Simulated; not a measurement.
# BiClO (PbFCl type type): testing the settings of Wannier runs

Aim: run 3 Wannier inputs for BiClO (PbFCl type type) as typed, and read from each log whether it ends well.

Computed with an electronic-structure code (plane waves, PAW; the settings change from run to run, as each input shows, unless a step's input says otherwise).

2 further runs of the same task are left out: 2 that didn't finish.

## (1) Starting point

Symmetry: P4/nmm, No. 129, tetragonal system. The conventional cell has a = 3.887 Å, b = 3.887 Å, c = 7.375 Å, α = 90.00°, β = 90.00°, γ = 90.00°. O (site symmetry -4m2) has 4 Bi at 2.31 Å as nearest neighbours. Around Bi (site symmetry 4mm) lie 4 O at 2.31 Å and 4 Cl at 3.05 Å. Cl (site symmetry 4mm) is surrounded by 4 Bi at 3.05 Å.

As a file:

```cif
data_structure
_symmetry_space_group_name_H-M 'P 1'
_symmetry_Int_Tables_number 1
_cell_length_a 3.8867
_cell_length_b 3.8867
_cell_length_c 7.3751
_cell_angle_alpha 90.000
_cell_angle_beta 90.000
_cell_angle_gamma 90.000
_cell_volume 111.41
loop_
_atom_site_label
_atom_site_type_symbol
_atom_site_fract_x
_atom_site_fract_y
_atom_site_fract_z
_atom_site_occupancy
O1 O 0.50000 0.50000 0.00000 1
O2 O 0.00000 0.00000 0.00000 1
Bi1 Bi 0.50000 0.00000 0.82998 1
Bi2 Bi 0.00000 0.50000 0.17002 1
Cl1 Cl 0.50000 0.00000 0.35083 1
Cl2 Cl 0.00000 0.50000 0.64917 1
```

Cell and atoms come from an earlier r2SCAN+rVV10 relaxation. No run includes spin-orbit coupling, which matters for Bi.

## (2) Input 1

Contents of input.yaml:

```yaml
crystal:
  lattice:
    - [3.88674575, 0.0, 0.0]
    - [0.0, 3.88674575, 0.0]
    - [0.0, 0.0, 7.3751412981]
  atoms:
    - { symbol: O, position: [0.5, 0.5, 0.0] }
    - { symbol: O, position: [0.0, 0.0, 0.0] }
    - { symbol: Bi, position: [0.5, 0.0, 0.8299815301] }
    - { symbol: Bi, position: [0.0, 0.5, 0.1700184699] }
    - { symbol: Cl, position: [0.5, 0.0, 0.3508335501] }
    - { symbol: Cl, position: [0.0, 0.5, 0.6491664499] }
kpoints:
  mp_grid: { grid: [6, 6, 4] }
  band_path:
    path:
      - [[0.0, 0.0, 0.0], [1.997874837876e-51, 0.5, 0.0], [0.5, 0.5, 0.0], [0.0, 0.0, 0.0], [0.0, 0.0, 0.5], [1.997874837876e-51, 0.5, 0.5], [0.5, 0.5, 0.5], [0.0, 0.0, 0.5]]
      - [[1.997874837876e-51, 0.5, 0.0], [1.997874837876e-51, 0.5, 0.5]]
      - [[0.5, 0.5, 0.0], [0.5, 0.5, 0.5]]
    npoints: 10
hamiltonian:
  xc: pbe
scf:
  occupations: { method: fixed }
  n_extra_bands: 14
output:
  forces: false
  stress: false
  eigenvalues: true
  wannier:
    kmesh: [4, 4, 2]
    projections:
      - { species: Bi, l: s, shell: 6 }
      - { species: O, l: p, shell: 2 }
      - { species: Cl, l: p, shell: 3 }
    minimise: true
    write_hr: true
    conv_tol: 1.0e-08
    max_iter: 3000
    disentanglement: { window: [-2.17, 22.49], frozen_window: [0.83, 11.29] }
```

Launch:

```
dft run input.yaml --threads 4 --pin off --max-ram 5529MiB --backend cpu --events-out ev --progress --plain --runs-dir out
```

Log:

```text
Warning: RAYON_NUM_THREADS=4 ignored (pool sized by the plan → 4); use --threads N
scf.n_extra_bands = 14 over 28 filled bands (N_el = 56.0): the run solves 42 bands
Engine: dft, aarch64-unknown-linux-gnu
Pseudopotentials: kind: paw
Pseudopotential: O, paw, valence charge 6, recommended cutoff 420 eV (normal), O.paw
Pseudopotential: Bi, paw, valence charge 15, recommended cutoff 420 eV (normal), Bi.paw
Pseudopotential: Cl, paw, valence charge 7, recommended cutoff 420 eV (normal), Cl.paw
Functional definition: PBE
  parameter kappa = 0.804
  parameter beta = 0.06672455060314922
  exchange = pbe_x(kappa = kappa, mu = beta*pi^2/3)
  correlation = pbe_c(beta = beta)
Crystal: 6 atoms, lattice volume = 111.415 Å³
Basis set: ecut = 420 eV, 2185 PW (Γ)
Bands: 42, of which v1, the nominal top of the filled ones, is band 28 counted from 1 (27 counted from 0)
Symmetry: 16 space group operations
Space group: P4/nmm (ITA 129), of the structure as read, at distance tolerance 4.8e-5 Å
k-points: 30 of 144
Non-local potential: O, projectors of the file, l = 0: 2, l = 1: 2, l = 2: 1
Non-local potential: Bi, projectors of the file, l = 0: 2, l = 1: 2, l = 2: 2, l = 3: 2
Non-local potential: Cl, projectors of the file, l = 0: 2, l = 1: 2, l = 2: 2
PAW form: soft (Blöchl's): semilocal exchange-correlation on the pseudo side does not see the compensation charge
PAW one-centre angular grid: O, 110 points (default); XC on 64 Gauss nodes
PAW one-centre angular grid: Bi, 590 points (default); XC on 64 Gauss nodes
PAW one-centre angular grid: Cl, 110 points (default); XC on 64 Gauss nodes
Initial density: superposition of atomic densities (neutral atoms: chi_scale 0, normalization atom), corrected by the library's trained network
Initial wavefunctions: pseudopotential atomic-orbital guess
Functional: x = pbe(κ = 0.804, μ = 0.2195149727645171), c = pbe(β = 0.06672455060314922)
SCF iter   1: F=—  HF=-28089.411229 eV  |F-HF|=—  |Δ(HF+E_count)|=         —  Δρ=1.35e-3  dr2=1.08e-3  ethr=1.77e-3  ⟨swp⟩=5.0  Hψ=4601  notcnv=0  defer=348
preconditioner: auto → Resta (q_TF=auto, 2.433 Å⁻¹)  ε∞=2.7  [insulator: Δε(μ)=2.664 eV  Ē_g=20.273 eV  n_scr=28 (ndim 8)  ℏωp=26.3 eV  f_vac=0.008  ε∞_Penn≈2.7]
SCF iter   2: F=—  HF=-28089.411223 eV  |F-HF|=—  |Δ(HF+E_count)|=   5.70e-6  Δρ=7.09e-4  dr2=2.56e-4  ethr=1.92e-6  ⟨swp⟩=2.9  Hψ=2488  notcnv=0  defer=360
SCF iter   3: F=—  HF=-28089.411678 eV  |F-HF|=—  |Δ(HF+E_count)|=   4.55e-4  Δρ=2.14e-4  dr2=2.65e-5  ethr=4.58e-7  ⟨swp⟩=2.0  Hψ=1918  notcnv=0  defer=360
SCF iter   4: F=—  HF=-28089.411733 eV  |F-HF|=—  |Δ(HF+E_count)|=   5.49e-5  Δρ=7.44e-5  dr2=4.03e-6  ethr=4.74e-8  ⟨swp⟩=2.4  Hψ=1674  notcnv=0  defer=284
SCF iter   5: F=—  HF=-28089.411736 eV  |F-HF|=—  |Δ(HF+E_count)|=   3.27e-6  Δρ=4.53e-5  dr2=3.23e-6  ethr=7.20e-9  ⟨swp⟩=2.0  Hψ=1558  notcnv=0  defer=292
SCF iter   6: F=-28089.411736 eV  HF=-28089.411736 eV  |F-HF|=3.86e-8  |Δ(HF+E_count)|=   3.95e-7  Δρ=8.27e-6  dr2=5.54e-8  ethr=1.79e-10  ⟨swp⟩=12.0  Hψ=7707  notcnv=0
SCF 1 converged in 6 iterations: F = -28089.411736 eV  dr2 = 5.54e-8
NSCF: frozen V_eff on 93 k-points
NSCF: frozen V_eff on 15 k-points
the Wannier pass solved 15 of the 32 points of its mesh, and has the states at the others by symmetry: states obtained by the crystal's operations at points that were solved too leave a residual of 2.91e-13 eV (read by the count's bands and the next), within 1.67e-5 eV
NSCF: frozen V_eff on 15 k-points
the Wannier pass solved 15 of the 32 points of its mesh, and has the states at the others by symmetry: states obtained by the crystal's operations at points that were solved too leave a residual of 5.31e-13 eV (read by the count's bands and the next), within 1.67e-5 eV
SCF converged after 6 iterations
Free energy (F): -28089.411736 eV
Harris-Foulkes:  -28089.411736 eV  (|F-HF|=3.86e-8)
Internal energy: -28089.411736 eV  (E = F + TS)
E sigma→0 (E₀):  -28089.411736 eV
Fermi energy:    7.826432 eV
--- Per-component energies (eV) ---
  E_band       = -199.010071
  E_kinetic    = 1276.435496
  E_local      = -4772.094512  (includes V_loc(G=0)·N_el)
  E_nonlocal   = 1282.355285
  E_hartree    = 1688.613016
  E_xc         = -667.825105
  E_vxc        = -724.875204  (∫ρ·V_xc dr)
  E_paw        = -22960.663169  (= ΣΔE_a)
  E_vpaw       = -638.066978  (= ΣTr[D̂ρ^β])
  E_aug_tail   = 0.004286  (compensation charges beyond the density's cutoff)
  E_ewald      = -3936.237033
  E_smearing   = -0.000000  (= −TS)
  E_closure    = -0.000000  (closes the sum)
  Σ components = -28089.411736   (vs F -28089.411736, Δ=0.00e0)
--- Band table (eV; the first three rows and the last of 30) ---
  k-point 0: bands = ["-14.0919", "-13.8821", "-13.8821", "-13.8798", "-13.8710", "-13.8367", "-13.8221", "-13.8096", "-13.8096", "-13.7943", "-10.5852", "-7.9925", "-5.8574", "-5.5637", "-1.3923", "1.1374", "3.3570", "3.3570", "5.9089", "6.2074", "6.3346", "6.3346", "6.4298", "6.4298", "6.7869", "6.7869", "6.9250", "7.1011", "10.9758", "11.6662", "13.2607", "13.2607", "15.1538", "15.1538", "15.1909", "17.0547", "17.3003", "18.2302", "19.9789", "19.9789", "20.2830", "21.5412"]
  k-point 1: bands = ["-14.0919", "-13.8820", "-13.8820", "-13.8799", "-13.8708", "-13.8368", "-13.8220", "-13.8097", "-13.8097", "-13.7943", "-10.5831", "-7.9925", "-5.9789", "-5.4383", "-1.3377", "1.0194", "3.3720", "3.3720", "5.7846", "6.0707", "6.0707", "6.2064", "6.5581", "6.5581", "6.9270", "6.9270", "7.1557", "7.3274", "10.7256", "11.2988", "13.2661", "13.2661", "15.0829", "15.0829", "15.3411", "16.7704", "17.8533", "18.9297", "20.0465", "20.0465", "20.3429", "20.9998"]
  k-point 2: bands = ["-14.0919", "-13.8819", "-13.8819", "-13.8799", "-13.8707", "-13.8369", "-13.8220", "-13.8099", "-13.8099", "-13.7943", "-10.5810", "-7.9925", "-6.0595", "-5.3538", "-1.2779", "0.8987", "3.3877", "3.3877", "5.6874", "5.9318", "5.9318", "6.2054", "6.5801", "6.5801", "7.0482", "7.0482", "7.4681", "7.4835", "10.4928", "10.9064", "13.2723", "13.2723", "15.0117", "15.0117", "15.5658", "16.4240", "18.7753", "19.5115", "20.1213", "20.1213", "20.4256", "20.7143"]
  k-point 29: bands = ["-14.0765", "-14.0765", "-13.8602", "-13.8602", "-13.8105", "-13.8105", "-13.8086", "-13.8086", "-13.8015", "-13.8015", "-8.8089", "-8.8089", "-5.2339", "-5.2339", "-1.8995", "-1.8995", "3.2873", "3.2873", "5.0739", "5.0739", "5.5597", "5.5597", "6.0953", "6.0953", "6.4760", "6.4760", "7.2030", "7.2030", "12.4000", "12.4000", "13.9604", "13.9604", "14.4996", "14.4996", "18.5531", "18.5531", "19.0068", "19.0068", "21.1099", "21.1099", "21.6380", "21.6380"]
WARN: one of the run's output files is refused, and neither it nor the files that depend on it are written in full: <dir> frozen window holds 15 > num_wann = 14 bands at ik = 1 (ik counts from 0, the k-points of the .win, .mmn and .eig files from 1)
Error: frozen window holds 15 > num_wann = 14 bands at ik = 1 (ik counts from 0, the k-points of the .win, .mmn and .eig files from 1)
```

Wall time 17 s (4 threads of Arm Neoverse N1, shared host); peak memory 0.54 GiB.

What is wrong: The run stopped with an error. The frozen window holds more states than there are functions. Fix: project on all shells that make up the frozen bands, or narrow the frozen window.

## (3) Input 2

Changes to input.yaml since step 2:

```diff
@@ -21,3 +21,3 @@
 hamiltonian:
-  xc: pbe
+  xc: r2scan
 scf:
@@ -39,2 +39,2 @@
     max_iter: 3000
-    disentanglement: { window: [-2.17, 22.49], frozen_window: [0.83, 11.29] }
+    disentanglement: { window: [-2.46, 22.61], frozen_window: [0.54, 11.41] }
```

Launch:

```
dft run input.yaml --threads 4 --pin off --max-ram 5529MiB --backend cpu --events-out ev --progress --plain --runs-dir out
```

Log:

```text
Warning: RAYON_NUM_THREADS=4 ignored (pool sized by the plan → 4); use --threads N
scf.n_extra_bands = 14 over 28 filled bands (N_el = 56.0): the run solves 42 bands
[... 2 set-up lines as earlier in the session ...]
Pseudopotential: O, paw, valence charge 6, recommended cutoff 500 eV (meta_gga), O.paw
Pseudopotential: Bi, paw, valence charge 15, recommended cutoff 500 eV (meta_gga), Bi.paw
Pseudopotential: Cl, paw, valence charge 7, recommended cutoff 500 eV (meta_gga), Cl.paw
Functional definition: r2SCAN
  parameter k0 = 0.174
  parameter k1 = 0.065
  parameter a1 = 4.9479
  exchange = r2scan_x(k0 = k0, k1 = k1, a1 = a1)
  correlation = r2scan_c
Crystal: 6 atoms, lattice volume = 111.415 Å³
Basis set: ecut = 500 eV, 2803 PW (Γ), exchange–correlation on 120×120×216 points (64 copies of the dense FFT grid, shifted against one another)
Bands: 42, of which v1, the nominal top of the filled ones, is band 28 counted from 1 (27 counted from 0)
[... 2 set-up lines as earlier in the session ...]
k-points: 30 of 144
[... 4 set-up lines as earlier in the session ...]
PAW frozen core: O, regenerated for the run's functional (the file was generated under x = pbe(κ = 0.804, μ = 0.2195149727645171), c = pbe(β = 0.06672455060314922))
PAW frozen core: Bi, regenerated for the run's functional (the file was generated under x = pbe(κ = 0.804, μ = 0.2195149727645171), c = pbe(β = 0.06672455060314922))
PAW frozen core: Cl, regenerated for the run's functional (the file was generated under x = pbe(κ = 0.804, μ = 0.2195149727645171), c = pbe(β = 0.06672455060314922))
PAW one-centre angular grid: O, 302 points (default); XC on 160 Gauss nodes
PAW one-centre angular grid: Bi, 590 points (default); XC on 160 Gauss nodes
PAW one-centre angular grid: Cl, 302 points (default); XC on 160 Gauss nodes
[... 2 set-up lines as earlier in the session ...]
Functional: x = r2scan, c = r2scan; τ floored in thin density (d = 2e-4 eV/Å³)
SCF iter   1: F=—  HF=-28129.512956 eV  |F-HF|=—  |Δ(HF+E_count)|=         —  Δρ=7.21e-3  dr2=5.51e-2  dr2_τ=1.27e-1  ethr=1.77e-3  ⟨swp⟩=5.0  Hψ=4430  notcnv=0  defer=346
preconditioner: auto → Resta (q_TF=auto, 2.433 Å⁻¹)  ε∞=2.5  [insulator: Δε(μ)=3.086 eV  Ē_g=21.331 eV  n_scr=28 (ndim 8)  ℏωp=26.3 eV  f_vac=0.008  ε∞_Penn≈2.5]
SCF iter   2: F=—  HF=-28129.589541 eV  |F-HF|=—  |Δ(HF+E_count)|=   7.66e-2  Δρ=4.08e-3  dr2=9.85e-3  dr2_τ=1.72e-3  ethr=9.85e-5  ⟨swp⟩=2.0  Hψ=2102  notcnv=0  defer=359
SCF iter   3: F=—  HF=-28129.589998 eV  |F-HF|=—  |Δ(HF+E_count)|=   4.57e-4  Δρ=1.70e-3  dr2=2.61e-3  dr2_τ=1.81e-4  ethr=1.76e-5  ⟨swp⟩=2.9  Hψ=1656  notcnv=0  defer=360
SCF iter   4: F=—  HF=-28129.590030 eV  |F-HF|=—  |Δ(HF+E_count)|=   3.17e-5  Δρ=4.38e-4  dr2=2.70e-4  dr2_τ=1.77e-5  ethr=4.67e-6  ⟨swp⟩=2.1  Hψ=1498  notcnv=0  defer=360
SCF iter   5: F=—  HF=-28129.590002 eV  |F-HF|=—  |Δ(HF+E_count)|=   2.73e-5  Δρ=7.26e-5  dr2=3.15e-6  dr2_τ=4.05e-7  ethr=4.82e-7  ⟨swp⟩=2.3  Hψ=1349  notcnv=0  defer=357
SCF iter   6: F=—  HF=-28129.590023 eV  |F-HF|=—  |Δ(HF+E_count)|=   2.08e-5  Δρ=1.39e-5  dr2=1.46e-7  dr2_τ=1.48e-8  ethr=5.62e-9  ⟨swp⟩=2.0  Hψ=1794  notcnv=0  defer=239
SCF iter   7: F=-28129.590023 eV  HF=-28129.590023 eV  |F-HF|=5.24e-9  |Δ(HF+E_count)|=   1.12e-7  Δρ=2.91e-6  dr2=1.08e-8  dr2_τ=9.42e-10  ethr=1.79e-10  ⟨swp⟩=12.5  Hψ=6883  notcnv=0
SCF 1 converged in 7 iterations: F = -28129.590023 eV  dr2 = 1.08e-8
NSCF: frozen V_eff on 93 k-points
NSCF: frozen V_eff on 15 k-points
the Wannier pass solved 15 of the 32 points of its mesh, and has the states at the others by symmetry: states obtained by the crystal's operations at points that were solved too leave a residual of 3.77e-13 eV (read by the count's bands and the next), within 1.67e-5 eV
NSCF: frozen V_eff on 15 k-points
the Wannier pass solved 15 of the 32 points of its mesh, and has the states at the others by symmetry: states obtained by the crystal's operations at points that were solved too leave a residual of 7.55e-13 eV (read by the count's bands and the next), within 1.67e-5 eV
SCF converged after 7 iterations
Free energy (F): -28129.590023 eV
Harris-Foulkes:  -28129.590023 eV  (|F-HF|=5.24e-9)
Internal energy: -28129.590023 eV  (E = F + TS)
E sigma→0 (E₀):  -28129.590023 eV
Fermi energy:    7.537976 eV
--- Per-component energies (eV) ---
  E_band       = -239.124425
  E_kinetic    = 1275.664868
  E_local      = -4774.155390  (includes V_loc(G=0)·N_el)
  E_nonlocal   = 1283.670802
  E_hartree    = 1690.070810
  E_xc         = -640.339717
  E_vxc        = -796.603851  (∫ρ·V_xc dr)
  E_paw        = -23029.679860  (= ΣΔE_a)
  E_vpaw       = -655.997229  (= ΣTr[D̂ρ^β])
  E_aug_tail   = 0.001098  (compensation charges beyond the density's cutoff)
  E_vtau       = 48.151594  (kinetic-family band-sum trace: ∫τ·v_τ [+ j·A + Jᵃ·Aᵃ] dr)
  E_ewald      = -3936.237033
  E_core_change = 1.414399  (= ΣΔE_core)
  E_smearing   = -0.000000  (= −TS)
  E_closure    = -0.000000  (closes the sum)
  Σ components = -28129.590023   (vs F -28129.590023, Δ=0.00e0)
--- Band table (eV; the first three rows and the last of 30) ---
  k-point 0: bands = ["-15.1635", "-14.9140", "-14.9103", "-14.9103", "-14.9000", "-14.8672", "-14.8571", "-14.8383", "-14.8383", "-14.8302", "-11.8887", "-9.3447", "-6.7828", "-6.4509", "-1.8106", "0.7797", "2.9375", "2.9375", "5.5451", "5.8039", "5.9654", "5.9654", "6.0525", "6.0525", "6.4147", "6.4147", "6.6038", "6.8024", "11.1344", "11.7925", "13.4535", "13.4535", "15.4044", "15.4044", "15.4282", "17.3783", "17.6574", "18.7084", "20.3853", "20.3853", "20.7038", "21.9846"]
  k-point 1: bands = ["-15.1635", "-14.9140", "-14.9101", "-14.9101", "-14.8998", "-14.8673", "-14.8571", "-14.8384", "-14.8384", "-14.8302", "-11.8869", "-9.3448", "-6.8879", "-6.3425", "-1.7525", "0.6543", "2.9528", "2.9528", "5.4267", "5.7070", "5.7070", "5.8033", "6.1645", "6.1645", "6.5641", "6.5641", "6.8336", "7.0149", "10.8680", "11.4476", "13.4609", "13.4609", "15.3312", "15.3312", "15.5784", "17.0885", "18.2375", "19.4139", "20.4616", "20.4616", "20.7599", "21.5121"]
  k-point 2: bands = ["-15.1635", "-14.9140", "-14.9100", "-14.9100", "-14.8997", "-14.8674", "-14.8571", "-14.8386", "-14.8386", "-14.8302", "-11.8852", "-9.3448", "-6.9617", "-6.2656", "-1.6888", "0.5262", "2.9684", "2.9684", "5.3324", "5.5690", "5.5690", "5.8026", "6.1831", "6.1831", "6.6862", "6.6862", "7.1434", "7.1542", "10.6139", "11.0896", "13.4693", "13.4693", "15.2576", "15.2576", "15.7984", "16.7421", "19.2141", "19.9624", "20.5466", "20.5466", "20.8339", "21.1993"]
  k-point 29: bands = ["-15.1385", "-15.1385", "-14.8943", "-14.8943", "-14.8417", "-14.8417", "-14.8368", "-14.8368", "-14.8355", "-14.8355", "-10.1521", "-10.1521", "-6.1414", "-6.1414", "-2.3107", "-2.3107", "2.8968", "2.8968", "4.7470", "4.7470", "5.2238", "5.2238", "5.7076", "5.7076", "6.1128", "6.1128", "6.8190", "6.8190", "12.5762", "12.5762", "14.1836", "14.1836", "14.7331", "14.7331", "18.9324", "18.9324", "19.4617", "19.4617", "21.6875", "21.6875", "22.1900", "22.1900"]
Error: a combination of the trial orbitals is all but absent from the optimal subspace at ik = 0: its weight there is 3.1e-15 of the largest combination's or less, which the computation cannot tell from zero, so that the projections give no starting gauge (the trial orbitals are those of output.wannier.projections, and ik = 0 is k-point 1 of the .win and .amn files); move output.wannier.disentanglement.frozen_window, whose bands are always kept in the subspace
```

It took 30 s on 4 threads of Arm Neoverse N1, shared host; peak memory 0.73 GiB.

**Diagnosis.** The run stopped with an error. Some combination of the trial orbitals has almost no weight, at one k point, in the states chosen from the window. To mend it, choose trial orbitals that match the bands, or move the windows as the message advises.

(Part 1 of 2 ends here.)
